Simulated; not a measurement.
# H₂ on a two-dimensional sheet of Te₂Mo of the 1H type: a line through an energy map, part 3 of 4

Aim: follow the energy of H₂ on a two-dimensional sheet of Te₂Mo of the 1H type (12 atoms of substrate and one adsorbate in a 2 × 2 cell) along one coordinate, distance H13-H14, with the other held at height of the H2 axis above the plane of Te5 = 1.41 Å.

DFT PBE+D3(BJ), scalar-relativistic, plane waves, PAW.

## (6) Point (1.849 Å, 1.41 Å)

Input file input.yaml:

```yaml
crystal:
  lattice:
    - [7.0087633048, 0.0, 0.0]
    - [-3.5043816524, 6.069767071, 0.0]
    - [0.0, 0.0, 21.6334866944]
  atoms:
    - { symbol: Mo, position: [0.0, 0.0, 0.2688768311] }
    - { symbol: Mo, position: [0.0, 0.5, 0.2688768311] }
    - { symbol: Mo, position: [0.5, 0.0, 0.2688768311] }
    - { symbol: Mo, position: [0.5, 0.5, 0.2688768311] }
    - { symbol: Te, position: [0.1666666667, 0.3333333333, 0.352855127] }
    - { symbol: Te, position: [0.1666666667, 0.8333333333, 0.352855127] }
    - { symbol: Te, position: [0.6666666667, 0.3333333333, 0.352855127] }
    - { symbol: Te, position: [0.6666666667, 0.8333333333, 0.352855127] }
    - { symbol: Te, position: [0.1666666667, 0.3333333333, 0.1848985352] }
    - { symbol: Te, position: [0.1666666667, 0.8333333333, 0.1848985352] }
    - { symbol: Te, position: [0.6666666667, 0.3333333333, 0.1848985352] }
    - { symbol: Te, position: [0.6666666667, 0.8333333333, 0.1848985352] }
    - { symbol: H, position: [0.7847603717, 0.8333333333, 0.4180318606] }
    - { symbol: H, position: [1.0485729617, 0.8333333333, 0.4180318606] }
basis:
  ecutwfc: 420
kpoints:
  mp_grid: { grid: [6, 6, 1] }
hamiltonian:
  xc: pbe
  dispersion: d3bj
scf:
  occupations: { method: gaussian, width: 0.05 }
output:
  forces: true
  eigenvalues: true
efield:
  axis: 3
  dipole_correction: true
  ramp_width: 0.04
```

Started as:

```bash
$ dft run input.yaml --threads 4 --pin off --max-ram 12288MiB --backend cpu --events-out ev --progress --plain --runs-dir out
```

Standard output:

```text
Warning: RAYON_NUM_THREADS=4 ignored (pool sized by the plan → 4); use --threads N
Engine: dft, x86_64-unknown-linux-gnu
Pseudopotentials: kind: paw
Pseudopotential: Mo, paw, valence charge 14, recommended cutoff 420 eV (normal), Mo.paw
Pseudopotential: Te, paw, valence charge 16, recommended cutoff 420 eV (normal), Te.paw
Pseudopotential: H, paw, valence charge 1, recommended cutoff 420 eV (normal), H.paw
Functional definition: PBE
  parameter kappa = 0.804
  parameter beta = 0.06672455060314922
  exchange = pbe_x(kappa = kappa, mu = beta*pi^2/3)
  correlation = pbe_c(beta = beta)
Crystal: 14 atoms, lattice volume = 920.322 Å³
Basis set: ecut = 420 eV, 18007 PW (Γ), exchange–correlation on 96×96×300 points (8 copies of the dense FFT grid, shifted against one another)
Bands: 112, of which v1, the nominal top of the filled ones, is band 93 counted from 1 (92 counted from 0)
Symmetry: 2 space group operations
Space group: Cm (ITA 8), of the structure as read, at distance tolerance 9.7e-5 Å
k-points: 13 of 36 (time reversal used)
Non-local potential: Mo, projectors of the file, l = 0: 3, l = 1: 2, l = 2: 2, l = 3: 1
Non-local potential: Te, projectors of the file, l = 0: 2, l = 1: 2, l = 2: 2, l = 3: 2
Non-local potential: H, projectors of the file, l = 0: 2, l = 1: 1
PAW form: soft (Blöchl's): semilocal exchange-correlation on the pseudo side does not see the compensation charge
PAW one-centre angular grid: Mo, 590 points (default); XC on 64 Gauss nodes
PAW one-centre angular grid: Te, 590 points (default); XC on 64 Gauss nodes
PAW one-centre angular grid: H, 110 points (default); XC on 64 Gauss nodes
Initial density: superposition of atomic densities (neutral atoms: chi_scale 0, normalization atom), corrected by the library's trained network
Initial wavefunctions: pseudopotential atomic-orbital guess
Functional: x = pbe(κ = 0.804, μ = 0.2195149727645171), c = pbe(β = 0.06672455060314922)
SCF iter   1: F=—  HF=-75699.924358 eV  |F-HF|=—  |Δ(HF+E_count)|=         —  Δρ=4.78e-3  dr2=3.59e-1  ethr=1.77e-3  p=0.002 e·Å  D=4.45e-4 V/Å  ΔV_dip=-0.01 eV  dr2_dipole=3.32e-3  V_vac-E_F(+/−)=4.04/4.05 eV  ⟨swp⟩=8.9  Hψ=6208  notcnv=0  defer=12
efield: sawtooth ramp at fractional position 0.7815 (placed from the atoms, in the widest stretch of the axis that holds none; the zero of the levels goes with the place), width 0.0400; the density the first Hamiltonian is built on has a dipole p = 0.002 e·Å; the dipole correction subtracts the counter field D = 4.45e-4 V/Å, which shifts the + side's vacuum level by -0.01 eV against the − side's; the planar-averaged density in the ramp window peaks in size at 4.0e-5 e/Å³
preconditioner: auto → LDOS  [insulator: Δε(μ)=0.051 eV  Ē_g=7.210 eV  σ=0.050 eV  W_gap=0.51  n_scr=140 (ndim 8)  ℏωp=10.5 eV  f_vac=0.645  D(μ)=2.00/eV (n_scr^D=4)  ε∞_Penn≈3.1  β→1.0]
SCF iter   2: F=—  HF=-75699.966965 eV  |F-HF|=—  |Δ(HF+E_count)|=   4.26e-2  Δρ=3.89e-3  dr2=7.50e-1  ethr=1.93e-4  p=0.115 e·Å  D=2.27e-2 V/Å  ΔV_dip=-0.49 eV  dr2_dipole=1.11e-1  V_vac-E_F(+/−)=3.39/3.88 eV  ⟨swp⟩=3.0  Hψ=3015  notcnv=0  defer=155  recentre
SCF iter   3: F=—  HF=-75699.893898 eV  |F-HF|=—  |Δ(HF+E_count)|=   7.31e-2  Δρ=1.98e-3  dr2=1.29e-1  ethr=1.93e-4  p=0.029 e·Å  D=5.75e-3 V/Å  ΔV_dip=-0.12 eV  dr2_dipole=1.53e-2  V_vac-E_F(+/−)=3.66/3.79 eV  ⟨swp⟩=4.3  Hψ=1970  notcnv=0  defer=155
SCF iter   4: F=—  HF=-75699.882233 eV  |F-HF|=—  |Δ(HF+E_count)|=   1.17e-2  Δρ=8.46e-4  dr2=2.42e-2  ethr=6.92e-5  p=0.078 e·Å  D=1.53e-2 V/Å  ΔV_dip=-0.33 eV  dr2_dipole=2.94e-3  V_vac-E_F(+/−)=3.52/3.85 eV  ⟨swp⟩=2.5  Hψ=1782  notcnv=0  defer=156
SCF iter   5: F=—  HF=-75699.880156 eV  |F-HF|=—  |Δ(HF+E_count)|=   2.08e-3  Δρ=2.61e-4  dr2=2.07e-3  ethr=1.30e-5  p=0.070 e·Å  D=1.38e-2 V/Å  ΔV_dip=-0.30 eV  dr2_dipole=3.06e-5  V_vac-E_F(+/−)=3.49/3.79 eV  ⟨swp⟩=2.1  Hψ=1777  notcnv=0  defer=147
SCF iter   6: F=—  HF=-75699.880035 eV  |F-HF|=—  |Δ(HF+E_count)|=   1.22e-4  Δρ=1.43e-4  dr2=5.88e-4  ethr=1.11e-6  p=0.073 e·Å  D=1.44e-2 V/Å  ΔV_dip=-0.31 eV  dr2_dipole=4.81e-5  V_vac-E_F(+/−)=3.49/3.80 eV  ⟨swp⟩=2.5  Hψ=1841  notcnv=0  defer=147
SCF iter   7: F=—  HF=-75699.880021 eV  |F-HF|=—  |Δ(HF+E_count)|=   1.34e-5  Δρ=7.93e-5  dr2=1.32e-4  ethr=3.16e-7  p=0.072 e·Å  D=1.41e-2 V/Å  ΔV_dip=-0.30 eV  dr2_dipole=6.53e-8  V_vac-E_F(+/−)=3.49/3.79 eV  ⟨swp⟩=2.0  Hψ=1683  notcnv=0  defer=147
SCF iter   8: F=—  HF=-75699.880025 eV  |F-HF|=—  |Δ(HF+E_count)|=   3.58e-6  Δρ=2.93e-5  dr2=1.39e-5  ethr=7.11e-8  p=0.072 e·Å  D=1.41e-2 V/Å  ΔV_dip=-0.30 eV  dr2_dipole=2.27e-6  V_vac-E_F(+/−)=3.49/3.80 eV  ⟨swp⟩=2.0  Hψ=1681  notcnv=0  defer=147
SCF iter   9: F=—  HF=-75699.880227 eV  |F-HF|=—  |Δ(HF+E_count)|=   2.02e-4  Δρ=9.80e-6  dr2=1.28e-6  ethr=7.47e-9  p=0.071 e·Å  D=1.40e-2 V/Å  ΔV_dip=-0.30 eV  dr2_dipole=9.06e-8  V_vac-E_F(+/−)=3.49/3.80 eV  ⟨swp⟩=2.2  Hψ=1799  notcnv=0  defer=147
SCF iter  10: F=-75699.880229 eV  HF=-75699.880228 eV  |F-HF|=3.98e-7  |Δ(HF+E_count)|=   1.39e-6  Δρ=3.41e-6  dr2=7.36e-8  ethr=5.38e-11  p=0.071 e·Å  D=1.40e-2 V/Å  ΔV_dip=-0.30 eV  dr2_dipole=3.89e-10  V_vac-E_F(+/−)=3.49/3.80 eV  ⟨swp⟩=16.8  Hψ=8116  notcnv=0
SCF 1 converged in 10 iterations: F = -75699.880229 eV  dr2 = 7.36e-8
SCF converged after 10 iterations
Free energy (F): -75699.880229 eV
Harris-Foulkes:  -75699.880228 eV  (|F-HF|=3.98e-7)
Internal energy: -75699.877361 eV  (E = F + TS)
E sigma→0 (E₀):  -75699.878795 eV
Entropy (-TS):   -0.002867 eV (-0.205 meV/atom)
Fermi energy:    1.991871 eV
Dipole field:    D = 0.013970 V/Å  (p = 0.071052 e·Å, saw-weighted, corrected)
Work function:   Φ+ = 3.4948 eV   Φ− = 3.7970 eV
Levels:          The Fermi level and band energies are counted from a zero that moves with the ramp; work functions are not
--- Per-component energies (eV) ---
  E_band       = -4409.905806
  E_kinetic    = 3249.229160
  E_local      = -157798.991571  (includes V_loc(G=0)·N_el)
  E_nonlocal   = -1900.342506
  E_hartree    = 78719.570086
  E_xc         = -1749.253344
  E_vxc        = -1776.685789  (∫ρ·V_xc dr)
  E_paw        = -50110.351663  (= ΣΔE_a)
  E_vpaw       = -3624.003837  (= ΣTr[D̂ρ^β])
  E_aug_tail   = -0.003515  (compensation charges beyond the density's cutoff)
  E_efield     = 0.000496  (sawtooth field / dipole correction)
  E_vefield    = 1.742730  (∫n·V_field dr)
  E_ewald      = 53895.245331
  E_disp       = -4.979834  (pairwise vdW)
  E_smearing   = -0.002867  (= −TS)
  E_closure    = 0.000000  (closes the sum)
  Σ components = -75699.880229   (vs F -75699.880229, Δ=0.00e0)
--- Forces (eV/Å), atoms counted from 1 ---
  atom   1  Mo     0.00000000    -0.41375168     0.50321645
  atom   2  Mo    -0.12749241     0.09566806     0.14144620
  atom   3  Mo    -0.00000000     0.42064954    -1.13804267
  atom   4  Mo     0.12749241     0.09566806     0.14144620
  atom   5  Te     0.00000000    -0.02371247     0.14376430
  atom   6  Te     0.95600016    -0.12342263    -1.81777776
  atom   7  Te     0.00000000     0.03985571     0.18437428
  atom   8  Te    -0.95600016    -0.12342263    -1.81777776
  atom   9  Te    -0.00000000     0.01572268    -0.12204687
  atom  10  Te    -0.00157260     0.09147587    -0.01040957
  atom  11  Te     0.00000000    -0.06958277     0.09796379
  atom  12  Te     0.00157260     0.09147587    -0.01040957
  atom  13  H      1.73500744    -0.04831100     1.85212087
  atom  14  H     -1.73500744    -0.04831100     1.85212087
  max |Σ_I F_I| component: 1.13e-5 eV/Å
--- Band table (eV; the first three rows and the last of 13) ---
  k-point 0: bands = ["-59.7381", "-59.7329", "-59.6835", "-59.5289", "-36.2415", "-36.2357", "-36.1969", "-36.1937", "-36.1561", "-36.1442", "-36.1036", "-36.0937", "-36.0847", "-36.0768", "-35.6495", "-35.6487", "-35.6347", "-35.6293", "-35.6238", "-35.6225", "-35.6128", "-35.6107", "-35.6023", "-35.5914", "-35.5906", "-35.5833", "-35.5820", "-35.5796", "-35.5795", "-35.5760", "-35.5632", "-35.5579", "-35.5523", "-35.5513", "-35.5493", "-35.5452", "-35.5368", "-35.5360", "-35.5327", "-35.5290", "-35.5208", "-35.5128", "-35.4995", "-35.4956", "-33.9211", "-33.8896", "-33.8748", "-33.8486", "-33.8333", "-33.7886", "-33.7669", "-33.7503", "-33.7484", "-33.7230", "-33.5936", "-33.5893", "-12.1942", "-11.1623", "-10.6071", "-10.0617", "-9.7304", "-9.5428", "-9.5375", "-9.4678", "-5.8878", "-4.7191", "-4.7116", "-4.5726", "-4.2687", "-3.9512", "-3.8558", "-3.6237", "-3.1044", "-2.4570", "-1.9591", "-1.7554", "-1.4432", "-1.3763", "-1.3683", "-0.9200", "-0.8546", "-0.7087", "-0.7026", "-0.1104", "-0.0415", "0.0715", "0.0754", "0.1154", "0.2094", "0.5378", "0.5541", "0.5959", "2.0238", "2.3695", "2.4153", "2.4686", "2.6785", "2.6839", "2.9448", "3.0563", "3.9219", "3.9987", "4.1355", "4.2681", "4.3127", "4.3521", "4.4814", "4.5331", "4.5485", "4.7377", "4.7829", "4.8251"]
  k-point 1: bands = ["-59.7380", "-59.7329", "-59.6836", "-59.5289", "-36.2414", "-36.2357", "-36.1968", "-36.1937", "-36.1561", "-36.1442", "-36.1036", "-36.0936", "-36.0846", "-36.0767", "-35.6492", "-35.6486", "-35.6346", "-35.6293", "-35.6237", "-35.6219", "-35.6118", "-35.6094", "-35.6021", "-35.5920", "-35.5910", "-35.5844", "-35.5827", "-35.5801", "-35.5795", "-35.5765", "-35.5631", "-35.5574", "-35.5518", "-35.5513", "-35.5492", "-35.5452", "-35.5370", "-35.5360", "-35.5335", "-35.5291", "-35.5205", "-35.5130", "-35.4999", "-35.4957", "-33.9181", "-33.8853", "-33.8742", "-33.8424", "-33.8285", "-33.7904", "-33.7670", "-33.7562", "-33.7528", "-33.7255", "-33.5969", "-33.5903", "-12.1147", "-11.1024", "-10.6164", "-10.2169", "-9.7505", "-9.6934", "-9.5532", "-9.4740", "-5.8331", "-4.5675", "-4.4364", "-4.3818", "-4.2140", "-3.8433", "-3.6103", "-3.5754", "-3.0873", "-2.4357", "-1.9695", "-1.7604", "-1.5470", "-1.5197", "-1.2998", "-0.9932", "-0.9179", "-0.8006", "-0.6333", "-0.4323", "-0.3617", "-0.1654", "-0.0871", "0.0430", "0.2509", "0.4334", "0.5701", "0.5984", "1.9557", "2.2655", "2.4360", "2.4966", "2.6242", "2.6417", "3.0282", "3.0789", "3.4984", "3.7673", "3.8996", "3.9335", "4.0993", "4.1867", "4.2135", "4.4586", "4.5066", "4.8798", "5.0654", "5.2959"]
  k-point 2: bands = ["-59.7379", "-59.7329", "-59.6837", "-59.5289", "-36.2414", "-36.2356", "-36.1967", "-36.1938", "-36.1560", "-36.1442", "-36.1035", "-36.0935", "-36.0846", "-36.0766", "-35.6485", "-35.6485", "-35.6344", "-35.6293", "-35.6237", "-35.6207", "-35.6096", "-35.6063", "-35.6019", "-35.5938", "-35.5920", "-35.5866", "-35.5843", "-35.5812", "-35.5796", "-35.5771", "-35.5630", "-35.5563", "-35.5512", "-35.5511", "-35.5490", "-35.5452", "-35.5378", "-35.5360", "-35.5350", "-35.5293", "-35.5199", "-35.5131", "-35.5006", "-35.4960", "-33.9121", "-33.8758", "-33.8733", "-33.8254", "-33.8153", "-33.7946", "-33.7730", "-33.7711", "-33.7609", "-33.7305", "-33.6037", "-33.5923", "-11.9086", "-10.9720", "-10.6348", "-10.5189", "-10.0429", "-9.7858", "-9.5735", "-9.4860", "-5.7159", "-4.2747", "-4.0686", "-4.0151", "-3.6626", "-3.5713", "-3.4396", "-3.1695", "-2.8389", "-2.3632", "-2.0749", "-1.9845", "-1.8132", "-1.6612", "-1.5550", "-1.2526", "-1.1588", "-1.1144", "-1.0132", "-0.6616", "-0.4686", "-0.3460", "-0.2880", "-0.0896", "0.2300", "0.2354", "0.5593", "0.5635", "1.7780", "2.0425", "2.3229", "2.5077", "2.6436", "2.7099", "2.7828", "2.9617", "3.1029", "3.1061", "3.2595", "3.3777", "3.8929", "4.0731", "4.3012", "4.5007", "4.6085", "5.2578", "5.6201", "5.7254"]
  k-point 12: bands = ["-59.7355", "-59.7354", "-59.6836", "-59.5289", "-36.2387", "-36.2383", "-36.1955", "-36.1948", "-36.1510", "-36.1490", "-36.1001", "-36.0971", "-36.0815", "-36.0804", "-35.6454", "-35.6431", "-35.6351", "-35.6342", "-35.6223", "-35.6183", "-35.6130", "-35.6100", "-35.5961", "-35.5945", "-35.5913", "-35.5869", "-35.5851", "-35.5818", "-35.5809", "-35.5786", "-35.5597", "-35.5559", "-35.5557", "-35.5498", "-35.5491", "-35.5466", "-35.5366", "-35.5351", "-35.5338", "-35.5318", "-35.5190", "-35.5143", "-35.4984", "-35.4981", "-33.8967", "-33.8910", "-33.8548", "-33.8253", "-33.8161", "-33.8016", "-33.7886", "-33.7684", "-33.7533", "-33.7287", "-33.6051", "-33.5984", "-11.6319", "-11.2463", "-10.6548", "-10.4506", "-10.1343", "-9.8576", "-9.8024", "-9.3453", "-5.2841", "-4.5882", "-3.9789", "-3.6497", "-3.5755", "-3.2781", "-3.0239", "-2.8154", "-2.5557", "-2.4947", "-2.4306", "-2.1759", "-1.9985", "-1.9495", "-1.8620", "-1.4520", "-1.2815", "-1.1223", "-0.9609", "-0.8355", "-0.4653", "-0.3488", "-0.2971", "-0.1339", "0.2032", "0.2605", "0.4508", "0.7026", "1.3429", "2.1315", "2.2348", "2.2904", "2.5875", "2.6852", "2.7458", "2.8502", "2.9401", "3.0350", "3.0949", "3.1350", "3.7922", "4.0715", "4.3065", "4.5522", "5.0353", "5.2647", "5.6151", "5.9131"]
```

It took 25 s on 4 threads of Intel Xeon Platinum 8488C (Sapphire Rapids), shared host; peak memory 2.6 GiB.

Read from this run: work function 3.49 eV (top face), 3.80 eV (bottom face); dipole along +c 0.071 e·Å per cell.

(Continued in part 4 of 4.)
